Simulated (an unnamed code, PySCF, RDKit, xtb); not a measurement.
# Which structure has the formula C3H3Na?, part 2 of 2

Given the formula C3H3Na and nothing else, which arrangement of the atoms is the most stable in the gas at 400 K, and what are its properties?

xtb, the unnamed code and PySCF; isolated molecules.

## 12. Density, orbitals and dipole (PBE0/def2-TZVPD)

The input, input.yaml:

```yaml
crystal:
  periodic: [false, false, false]
  atoms:
    - {symbol: C, position_ang: [-0.996788, -0.141560, -0.625185]}
    - {symbol: C, position_ang: [1.292998, 1.171926, -0.081191]}
    - {symbol: C, position_ang: [0.048925, 0.457671, -0.376702]}
    - {symbol: Na, position_ang: [-2.857640, -1.211519, -1.069615]}
    - {symbol: H, position_ang: [1.286336, 2.192254, -0.489904]}
    - {symbol: H, position_ang: [2.168988, 0.661897, -0.506252]}
    - {symbol: H, position_ang: [1.467222, 1.260831, 1.000429]}
basis:
  gaussian:
    orbitals: def2-TZVPD
hamiltonian:
  xc: {name: PBE0}
output:
  forces: true
  orbitals: {seedname: orbitals}
```

The run is started by

```sh
$ dft run input.yaml --threads 1 --pin off --max-ram 2610MiB --events-out events.jsonl --progress --plain --runs-dir runs
```

Standard output, cut to the lines that bear on the results:

```text
Warning: RAYON_NUM_THREADS=1 ignored (pool sized by the plan → 1); use --threads N
Functional definition: PBE0
  name "PBE0"
[...]
1005 factors; their error is unknown
[...]
mean field -7568.46963719 eV, -278.1361290739 hartree, gradient 4.8e-5 eV, S^2 0.000000; 0 other end points of the search recorded, 0 dependent functions left out
[...]
reference -7568.46968865 eV, -278.1361309649 hartree; 16, 16 occupied and 157, 157 virtual orbitals, 1005 factors
Total energy: -7568.46968865 eV, -278.1361309649 hartree
Atom 0 at    -0.996788    -0.141560    -0.625185 Å, force     0.605360     0.345472     0.143794 eV/Å
Atom 1 at     1.292998     1.171926    -0.081191 Å, force    -0.034644    -0.020774    -0.008134 eV/Å
Atom 2 at     0.048925     0.457671    -0.376702 Å, force    -0.227256    -0.127558    -0.054238 eV/Å
Atom 3 at    -2.857640    -1.211519    -1.069615 Å, force    -0.091236    -0.052300    -0.021617 eV/Å
Atom 4 at     1.286336     2.192254    -0.489904 Å, force    -0.044351    -0.140090     0.035063 eV/Å
Atom 5 at     2.168988     0.661897    -0.506252 Å, force    -0.143179     0.031133     0.036844 eV/Å
Atom 6 at     1.467222     1.260831     1.000429 Å, force    -0.064694    -0.035883    -0.131712 eV/Å
Dipole moment:    -1.230392    -0.707513    -0.294136 e Å
```

Wall time 5.1 s (1 thread of Intel Xeon Platinum 8488C (Sapphire Rapids), shared host).

## 13. Frequencies after a tight-binding relaxation (GFN2-xTB)

The input, start.xyz:

```xyz
7
c041
C     -0.996788    -0.141560    -0.625185
C      1.292998     1.171926    -0.081191
C      0.048925     0.457671    -0.376702
Na    -2.857640    -1.211519    -1.069615
H      1.286336     2.192254    -0.489904
H      2.168988     0.661897    -0.506252
H      1.467222     1.260831     1.000429
```

The run is started by

```sh
$ xtb start.xyz --gfn 2 --ohess tight
```

Standard output, cut to the lines that bear on the results:

```text
* xtb version 6.7.1
[...]
          :  # basis functions                  19          :
[...]
          :  # electrons                        16          :
[...]
          :  Hamiltonian                  GFN2-xTB          :
[...]
          :  net charge                          0          :
          :  unpaired electrons                  0          :
[...]
   *** convergence criteria satisfied after 15 iterations ***
[...]
   *** GEOMETRY OPTIMIZATION CONVERGED AFTER 5 ITERATIONS ***
[...]
   *** convergence criteria satisfied after 3 iterations ***
[...]
         ::                     SUMMARY                     ::
         :::::::::::::::::::::::::::::::::::::::::::::::::::::
         :: total energy              -8.068966374420 Eh    ::
         :: gradient norm              0.000214264607 Eh/a0 ::
         :: HOMO-LUMO gap              2.593633045538 eV    ::
         ::.................................................::
         :: SCC energy                -8.250476561512 Eh    ::
         :: -> isotropic ES            0.042097728207 Eh    ::
         :: -> anisotropic ES          0.007994194220 Eh    ::
         :: -> anisotropic XC          0.006526242937 Eh    ::
         :: -> dispersion             -0.002662734447 Eh    ::
         :: repulsion energy           0.181510187091 Eh    ::
         :: add. restraining           0.000000000000 Eh    ::
         :: total charge              -0.000000000000 e     ::
         :::::::::::::::::::::::::::::::::::::::::::::::::::::
[...]
         8        2.0000           -0.3139565              -8.5432 (HOMO)
         9                         -0.2186423              -5.9496 (LUMO)
[...]
     #   Z          covCN         q      C6AA      α(0)
     1   6 C        1.739    -0.347    42.354    10.528
     2   6 C        3.752    -0.077    22.025     6.693
     3   6 C        1.983    -0.080    33.230     9.309
     4  11 Na       0.781     0.457    85.123    30.828
     5   1 H        0.924     0.015     2.806     2.619
     6   1 H        0.924     0.015     2.806     2.619
     7   1 H        0.924     0.015     2.806     2.619
[...]
          | TOTAL ENERGY               -8.068966374420 Eh   |
          | TOTAL ENTHALPY             -8.017652405025 Eh   |
          | TOTAL FREE ENERGY          -8.051714584575 Eh   |
          | GRADIENT NORM               0.000214264065 Eh/α |
[...]
```

## 14. Electronic excitations (TD-CAM-B3LYP/def2-SVPD)

An in-house driver calls PySCF's response routines at TD-CAM-B3LYP/def2-SVPD; it has no typed input.

Standard output:

```text
coarse grid: 6744 points
cycle   1  E = -278.0163570690  dE =  2.046e-01  |g| = 4.546e-01  |ddm| = 6.284e+00
cycle   2  E = -277.9928792881  dE =  2.348e-02  |g| = 5.490e-01  |ddm| = 2.533e+00
cycle   3  E = -278.0832967440  dE = -9.042e-02  |g| = 1.091e-01  |ddm| = 1.063e+00
cycle   4  E = -278.0862104823  dE = -2.914e-03  |g| = 3.072e-02  |ddm| = 2.597e-01
cycle   5  E = -278.0864748214  dE = -2.643e-04  |g| = 4.185e-03  |ddm| = 1.176e-01
cycle   6  E = -278.0864804260  dE = -5.605e-06  |g| = 1.498e-03  |ddm| = 1.520e-02
final grid: 61056 points
cycle   7  E = -278.1247349428  dE = -1.183e-05  |g| = 2.281e-03  |ddm| = 5.290e-02
cycle   8  E = -278.1247331087  dE =  1.834e-06  |g| = 3.598e-03  |ddm| = 8.619e-03
cycle   9  E = -278.1247363395  dE = -3.231e-06  |g| = 2.847e-04  |ddm| = 4.350e-03
cycle  10  E = -278.1247363642  dE = -2.466e-08  |g| = 1.004e-04  |ddm| = 9.989e-04
cycle  11  E = -278.1247363690  dE = -4.863e-09  |g| = 1.108e-05  |ddm| = 5.868e-04
cycle  12  E = -278.1247363692  dE = -1.909e-10  |g| = 4.595e-06  |ddm| = 2.055e-04
converged SCF energy = -278.1247363692

Static polarisability (au): isotropic 53.065, principal 39.845 39.845 79.506

Singlet excitations
state   eV       nm        f      main configurations
  1   3.6102    343.4   0.00557   H->L 0.94
  2   3.6102    343.4   0.00557   H-1->L 0.94
  3   4.7806    259.3   0.13805   H-2->L 0.93
  4   4.9399    251.0   0.00000   H->L+2 0.41, H-1->L+1 0.41
  5   4.9580    250.1   0.00012   H->L+1 0.43, H-1->L+2 0.43
  6   4.9580    250.1   0.00012   H-1->L+1 0.43, H->L+2 0.43
  7   5.3109    233.5   0.19563   H-1->L+2 0.45, H->L+1 0.45
  8   5.4957    225.6   0.02123   H->L+3 0.67, H->L+4 0.14, H-1->L+3 0.10

Triplet excitations (Tamm-Dancoff, eV): 3.5549 3.5550 4.2570
```

The roots found:

```tsv
excited state	energy (eV)	strength
1	3.610	0.0056
2	3.610	0.0056
3	4.781	0.1381
4	4.940	0.0000
5	4.958	0.0001
6	4.958	0.0001
7	5.311	0.1956
8	5.496	0.0212
```

## 15. NMR shieldings (GIAO PBE0/pcSseg-1)

An in-house driver calls PySCF's response routines at GIAO PBE0/pcSseg-1; it has no typed input.

Standard output:

```text
coarse grid: 6744 points
cycle   1  E = -277.9622459676  dE =  2.213e-01  |g| = 5.134e-01  |ddm| = 2.806e+00
cycle   2  E = -277.8244208382  dE =  1.378e-01  |g| = 8.012e-01  |ddm| = 1.557e+00
cycle   3  E = -278.0377652930  dE = -2.133e-01  |g| = 1.998e-01  |ddm| = 9.293e-01
cycle   4  E = -278.0475065720  dE = -9.741e-03  |g| = 5.294e-02  |ddm| = 1.745e-01
cycle   5  E = -278.0482601442  dE = -7.536e-04  |g| = 1.140e-02  |ddm| = 6.762e-02
cycle   6  E = -278.0482891993  dE = -2.906e-05  |g| = 3.093e-03  |ddm| = 9.670e-03
cycle   7  E = -278.0482914922  dE = -2.293e-06  |g| = 2.429e-04  |ddm| = 2.856e-03
final grid: 61056 points
cycle   8  E = -278.0747944293  dE = -1.159e-05  |g| = 5.068e-03  |ddm| = 1.604e-02
cycle   9  E = -278.0747925146  dE =  1.915e-06  |g| = 5.609e-03  |ddm| = 9.738e-03
cycle  10  E = -278.0747996676  dE = -7.153e-06  |g| = 1.679e-03  |ddm| = 5.281e-03
cycle  11  E = -278.0748003788  dE = -7.112e-07  |g| = 1.515e-04  |ddm| = 1.255e-03
cycle  12  E = -278.0748003839  dE = -5.101e-09  |g| = 3.740e-05  |ddm| = 1.806e-04
cycle  13  E = -278.0748003842  dE = -2.960e-10  |g| = 6.487e-06  |ddm| = 4.611e-05
converged SCF energy = -278.0748003842

GIAO shielding tensors (ppm)
atom      isotropic    diamagn.    paramagn.     s11        s22        s33       span
  0 C       77.227     272.981    -195.754    -14.625    -14.617    260.923    275.547
  1 C      178.260     247.745     -69.485    169.848    169.851    195.081     25.233
  2 C       77.812     266.479    -188.667    -31.419    -31.413    296.268    327.687
  3 Na     559.268     630.818     -71.550    524.025    524.026    629.753    105.729
  4 H       29.736      27.070       2.667     24.945     28.193     36.071     11.126
  5 H       29.739      28.298       1.440     24.948     28.193     36.075     11.127
  6 H       29.738      28.919       0.819     24.947     28.192     36.074     11.127
```

Isotropic shieldings, averaged over atoms that the bond graph makes equivalent (absolute, not shifts):

```tsv
atoms	shielding (ppm)
C1	77.2
C2	178.3
C3	77.8
Na4	559.3
H5, H6, H7	29.74
```

## 16. The cation at the same geometry (PBE0/def2-TZVPD)

input.yaml, as its differences from that of step 12:

```diff
@@ -11,8 +11,5 @@
 basis:
-  gaussian:
-    orbitals: def2-TZVPD
-hamiltonian:
-  xc: {name: PBE0}
-output:
-  forces: true
-  orbitals: {seedname: orbitals}
+  gaussian: {orbitals: def2-TZVPD}
+total_charge: 1
+magnetization: {spin_polarized: true, initial_magnetization: 1}
+hamiltonian: {xc: pbe0}
```

The run is started by

```sh
$ dft run input.yaml --threads 1 --pin off --max-ram 2610MiB --events-out events.jsonl --progress --plain --runs-dir runs
```

Standard output, cut to the lines that bear on the results:

```text
Warning: RAYON_NUM_THREADS=1 ignored (pool sized by the plan → 1); use --threads N
[... 2 set-up lines as earlier in the session ...]
[...]
1005 factors; their error is unknown
[...]
mean field -7560.85600993 eV, -277.8563334325 hartree, gradient 1.7e-6 eV, S^2 0.752734; 4 other end points of the search recorded, 0 dependent functions left out
reference -7560.85604207 eV, -277.8563346139 hartree; 16, 15 occupied and 157, 158 virtual orbitals, 1005 factors
Total energy: -7560.85604207 eV, -277.8563346139 hartree
```

It took 2.4 min on 1 thread of Intel Xeon Platinum 8488C (Sapphire Rapids), shared host; peak memory 0.53 GiB.

Difference from the parent: 7.61 eV.

## 17. The anion at the same geometry (PBE0/def2-TZVPD)

input.yaml, as its differences from that of step 16:

```diff
@@ -1 +1,4 @@
+basis:
+  gaussian:
+    orbitals: def2-TZVPD
 crystal:
@@ -10,6 +13,9 @@
     - {symbol: H, position_ang: [1.467222, 1.260831, 1.000429]}
-basis:
-  gaussian: {orbitals: def2-TZVPD}
-total_charge: 1
-magnetization: {spin_polarized: true, initial_magnetization: 1}
-hamiltonian: {xc: pbe0}
+total_charge: -1
+magnetization:
+  spin_polarized: true
+  initial_magnetization: 1
+hamiltonian:
+  xc: pbe0
+scf:
+  lower_state_search: "off"
```

The run is started by

```sh
$ dft run input.yaml --threads 1 --pin off --max-ram 2610MiB --events-out events.jsonl --progress --plain --runs-dir runs
```

Standard output, cut to the lines that bear on the results:

```text
Warning: RAYON_NUM_THREADS=1 ignored (pool sized by the plan → 1); use --threads N
[... 2 set-up lines as earlier in the session ...]
[...]
1005 factors; their error is unknown
[...]
mean field -7568.99505998 eV, -278.1554380053 hartree, gradient 6.7e-6 eV, S^2 0.750119; 0 other end points of the search recorded, 0 dependent functions left out
reference -7568.99515089 eV, -278.1554413459 hartree; 17, 16 occupied and 156, 157 virtual orbitals, 1005 factors
Total energy: -7568.99515089 eV, -278.1554413459 hartree
Checks for a lower state left out: stability, starts, cluster_reference, orbital_swaps, neighbouring_geometries, increment
```

It took 4.8 s on 1 thread of Intel Xeon Platinum 8488C (Sapphire Rapids), shared host.

Parent less the species with the added electron: 0.53 eV.

## 18. The triplet at the same geometry (PBE0/def2-TZVPD)

input.yaml, as its differences from that of step 17:

```diff
@@ -1,4 +1 @@
-basis:
-  gaussian:
-    orbitals: def2-TZVPD
 crystal:
@@ -13,9 +10,9 @@
     - {symbol: H, position_ang: [1.467222, 1.260831, 1.000429]}
-total_charge: -1
+basis:
+  gaussian:
+    orbitals: def2-TZVPD
 magnetization:
   spin_polarized: true
-  initial_magnetization: 1
+  initial_magnetization: 2
 hamiltonian:
   xc: pbe0
-scf:
-  lower_state_search: "off"
```

The run is started by

```sh
$ dft run input.yaml --threads 1 --pin off --max-ram 2610MiB --events-out events.jsonl --progress --plain --runs-dir runs
```

Standard output, cut to the lines that bear on the results:

```text
Warning: RAYON_NUM_THREADS=1 ignored (pool sized by the plan → 1); use --threads N
[... 2 set-up lines as earlier in the session ...]
[...]
1005 factors; their error is unknown
[...]
mean field -7564.62106011 eV, -277.9946964746 hartree, gradient 5.9e-6 eV, S^2 2.002811; 9 other end points of the search recorded, 0 dependent functions left out
reference -7564.62110956 eV, -277.9946982920 hartree; 17, 15 occupied and 156, 158 virtual orbitals, 1005 factors
Total energy: -7564.62110956 eV, -277.9946982920 hartree
```

Run time: 2.6 min. Hardware: 1 thread of Intel Xeon Platinum 8488C (Sapphire Rapids), shared host; peak memory 0.6 GiB.

It lies 3.85 eV above the singlet.

## 19. Stability of the closed-shell solution (PBE0/def2-SVP)

The input, calc.py:

```python
from pyscf import gto, dft

molecule = gto.Mole()
molecule.atom = '''
C     -0.996788    -0.141560    -0.625185
C      1.292998     1.171926    -0.081191
C      0.048925     0.457671    -0.376702
Na    -2.857640    -1.211519    -1.069615
H      1.286336     2.192254    -0.489904
H      2.168988     0.661897    -0.506252
H      1.467222     1.260831     1.000429
'''
molecule.basis = 'def2-svp'
molecule.max_memory = 1860
molecule.spin = 0
molecule.verbose = 3
molecule.build()

mf = dft.RKS(molecule, xc='pbe0')
mf = mf.density_fit(auxbasis='def2-universal-jkfit')
mf.max_cycle = 100
mf.grids.level = 3
mf.kernel()
if not mf.converged:
    mf = mf.newton().run(mf.mo_coeff, mf.mo_occ)

etot = mf.e_tot
print(f'total energy: {etot:.8f} hartree')
mo_i, mo_e, stable_i, stable_e = mf.stability(internal=True, external=True, return_status=True)
print('stable: internal', stable_i, 'external', stable_e)
```

The run is started by

```sh
$ OMP_NUM_THREADS=1 python calc.py
```

Standard output:

```text
converged SCF energy = -277.948516746923
total energy: -277.94851675 hartree
<class 'pyscf.df.df_jk.DFRKS'> wavefunction is stable in the internal stability analysis
<class 'pyscf.df.df_jk.DFRKS'> wavefunction is stable in the real -> complex stability analysis
<class 'pyscf.df.df_jk.DFRKS'> wavefunction is stable in the RHF/RKS -> UHF/UKS stability analysis
stable: internal True external True
```

## 20. Results

What follows sums up all 2 parts.

```
                                               quantity                                                                    value
                                 lowest structure found                                                 CC#[C][Na], singlet, C3v
                                          next finalist                [CH]1[C]2[CH2][Na]12 ‡, singlet, 5.6 kcal/mol higher in G
              share at equilibrium, among the finalists                                                                   99.9 %
                                                 funnel  31 starts, 16 minima at GFN2-xTB, 8 screening runs, 3 relaxed, 2 ranked
harmonic wavenumbers, lowest and highest (B3LYP/6-31G*)                                                         82 and 3062 cm⁻¹
                    rotational constants, same geometry                                                      5.358, 0.06852 cm⁻¹
                        dipole moment (PBE0/def2-TZVPD)                                                                   6.96 D
                          HOMO energy (PBE0/def2-TZVPD)                                                                 -5.44 eV
                          LUMO energy (PBE0/def2-TZVPD)                                                                 -1.34 eV
                        HOMO–LUMO gap (PBE0/def2-TZVPD)                                                                  4.10 eV
             lowest excitation (TD-CAM-B3LYP/def2-SVPD)                                                      3.61 eV (f = 0.006)
    lowest triplet excitation, same level, Tamm-Dancoff                                                                  3.55 eV
                             vertical ionisation energy                                                                  7.61 eV
                             vertical electron affinity                                                                  0.53 eV
                          vertical triplet less singlet                                                                 +3.85 eV
```

**Reading.** The search ends on `CC#[C][Na]`. Among the finalists first place is clear (5.6 kcal/mol); structures outside the list aren't covered. B3LYP/6-31G*, HF/def2-TZVP and MP2/def2-TZVP already put its bonding pattern lowest among the structures in one piece. The search is not exhaustive (a finite list of starts, one conformer a finalist), so a lower isomer can't be ruled out. Patterns outside the rules of the enumeration were met only by chance. Bonds to the alkali or alkaline-earth atom are largely ionic, and its place along soft bends is ill-defined. The lowest isomer need not be the one that is made and kept in a bottle, which depends on barriers.

‡ marks the bonded skeleton alone, with all bonds drawn single: no Lewis structure was assigned that passes a check against the bond lengths.
